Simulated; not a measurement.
# F2GeHSe: single point in a Gaussian basis, by script

A script is to give a single point in a Gaussian basis; the system is F2GeHSe. SMILES: [F][Ge]([F])[SeH].

Program: an electronic-structure code, driven from Python. Level of theory: B3LYP/cc-pVDZ. These are calculated values, not measurements.

**1. The system**

Bond lengths: F1–Ge2 1.754 Å, Ge2–F3 1.739 Å, Ge2–Se4 2.314 Å, Se4–H5 1.479 Å. Angles: F1–Ge2–F3 108.5°, F1–Ge2–Se4 111.1°, F3–Ge2–Se4 107.5°, Ge2–Se4–H5 94.0°.

No structure file is read: the coordinates are typed or built in the script.

**2. Script**

energy_f2gehse.py reads:

```python
'''Electronic structure of the F2GeHSe molecule.'''

from pathlib import Path

import dft as az
import numpy as np

geometry_ang = [
    ('F', (0.5965, 0.3791, 1.8184)),
    ('Ge', (0.0022, -0.7431, 0.6082)),
    ('F', (1.3535, -1.322, -0.3202)),
    ('Se', (-1.4498, 0.305, -0.8571)),
    ('H', (-0.4525, 1.3073, -1.2907)),
]
system = az.Crystal.molecule()
for symbol, xyz in geometry_ang:
    system = system.atom(symbol, xyz)

calc = (
    system.calculation()
    .basis(gaussian='cc-pVDZ')
    .functional('b3lyp')  # exchange and correlation
    .spin('collinear', total=1)  # two spin channels
    .forces()  # eV per angstrom
    .orbitals()
)
res = calc.run(threads=1, backend='cpu', runs_dir='runs')
summary = res.report

print(f'E = {summary["free_energy_ev"]:.6f} eV = {summary["free_energy_ev"] / 27.211386246:.7f} Ha')
print('converged:', summary['converged'], ' doubts:', summary['published_state_doubts'] or 'none')

field = summary['mean_field']
print('<S^2> =', round(abs(field['state']['spin_squared']), 4), ' relativity:', field['relativity'])
print('passes:', field['passes'])
if 'symmetry' in field:
    print('occupied orbitals by irrep:', field['symmetry']['occupied'])

symbols = [site.symbol for site in system.cartesian_sites]
print('forces (eV/A)')
for symbol, f in zip(symbols, summary['forces_ev_ang']):
    print(f'  {symbol:2s} {f[0]:9.4f} {f[1]:9.4f} {f[2]:9.4f}')

charges = summary['charge_distribution']
print('dipole moment', round(4.803205 * float(np.linalg.norm(charges['dipole_moment_e_ang'])), 3), 'D')
print('Mulliken:', [(s, round(q, 3)) for s, q in zip(symbols, charges['mulliken_charges_e'])])

lines = Path(summary['orbitals_path']).read_text().splitlines()
field_of = lambda key: [line.split('=')[1].strip() for line in lines if line.startswith(key)]
orbitals = [(27.211386 * float(e), s, float(n)) for e, s, n in zip(field_of('Ene='), field_of('Spin='), field_of('Occup='))]
homo = max(e for e, _, n in orbitals if n > 0.5)
lumo = min(e for e, _, n in orbitals if n < 0.5)
for e, spin, n in sorted(orbitals):
    if homo - 10 < e < lumo + 5:
        print(f'{spin:6s} {e:10.3f} eV  occupation {n:.0f}')
```

**3. What the engine is handed**

The engine receives this input:

```yaml
crystal:
  periodic: [false, false, false]
  atoms:
    - { symbol: F, position_ang: [0.5965, 0.3791, 1.8184] }
    - { symbol: Ge, position_ang: [0.0022, -0.7431, 0.6082] }
    - { symbol: F, position_ang: [1.3535, -1.322, -0.3202] }
    - { symbol: Se, position_ang: [-1.4498, 0.305, -0.8571] }
    - { symbol: H, position_ang: [-0.4525, 1.3073, -1.2907] }
basis:
  gaussian:
    orbitals: cc-pVDZ
hamiltonian:
  xc: b3lyp
magnetization:
  spin_polarized: true
  initial_magnetization: 1.0
output:
  orbitals: {}
  forces: true
```

**4. Launch**

Started as:

```console
$ python energy_f2gehse.py
```

Output:

```text
E = -127320.053516 eV = -4678.9256661 Ha
converged: True  doubts: none
<S^2> = 0.7523  relativity: none
passes: {'evaluations': 16, 'products': 15}
occupied orbitals by irrep: [{'A': 43}, {'A': 42}]
forces (eV/A)
  F     0.3798    0.2319    0.1109
  Ge   -0.4078   -0.7064    0.8357
  F     0.8407   -0.0891   -0.2311
  Se   -0.9459    0.5414   -0.7350
  H     0.1332    0.0222    0.0195
dipole moment 1.532 D
Mulliken: [('F', -0.341), ('Ge', 0.725), ('F', -0.338), ('Se', -0.122), ('H', 0.076)]
Alpha     -15.382 eV  occupation 1
Beta      -14.967 eV  occupation 1
Alpha     -12.740 eV  occupation 1
Beta      -12.418 eV  occupation 1
Alpha     -12.184 eV  occupation 1
Beta      -11.993 eV  occupation 1
Alpha     -11.876 eV  occupation 1
Beta      -11.565 eV  occupation 1
Alpha     -11.259 eV  occupation 1
Alpha     -11.172 eV  occupation 1
Beta      -11.134 eV  occupation 1
Alpha     -10.907 eV  occupation 1
Beta      -10.902 eV  occupation 1
Beta      -10.831 eV  occupation 1
Alpha      -9.834 eV  occupation 1
Beta       -9.518 eV  occupation 1
Alpha      -7.512 eV  occupation 1
Beta       -7.428 eV  occupation 1
Alpha      -7.009 eV  occupation 1
Beta       -4.415 eV  occupation 0
Alpha      -0.881 eV  occupation 0
Beta       -0.734 eV  occupation 0
Alpha       0.066 eV  occupation 0
Beta        0.274 eV  occupation 0
Alpha       0.553 eV  occupation 0
```

Run time: 7.5 s. Hardware: 1 thread of Arm Neoverse V2, shared host; peak memory 0.38 GiB.

Lines on the test bed's own set-up are left out of the output.

**5. The run's own record**

From the engine's report, whether the script printed it or not:

```csv
item,value
SCF cycles in all,19
orbitals,87
total energy (eV),-127320.05352
```

**6. Outcome**

```
                           quantity            value
                       total energy  -127320.0535 eV
                      largest force       1.315 eV/Å
                      dipole moment           1.53 D
<S²> of the mean field (pure state)     0.752 (0.75)
```

**Reading.** Forces reach 1.31 eV/Å, so the atoms aren't at rest. Reading the output:
- The geometry is a force-field or estimated start, not a minimum of this method, and the basis set is short of its limit.
- The species is open-shell (spin multiplicity 2).
- b3lyp holds the VWN-RPA fit, as in Gaussian; the form of ORCA and Turbomole is b3lyp5.
- Levels such as HOMO and LUMO are orbital energies: with these approximate functionals they aren't the ionisation energy and electron affinity, and their gap isn't the fundamental gap.
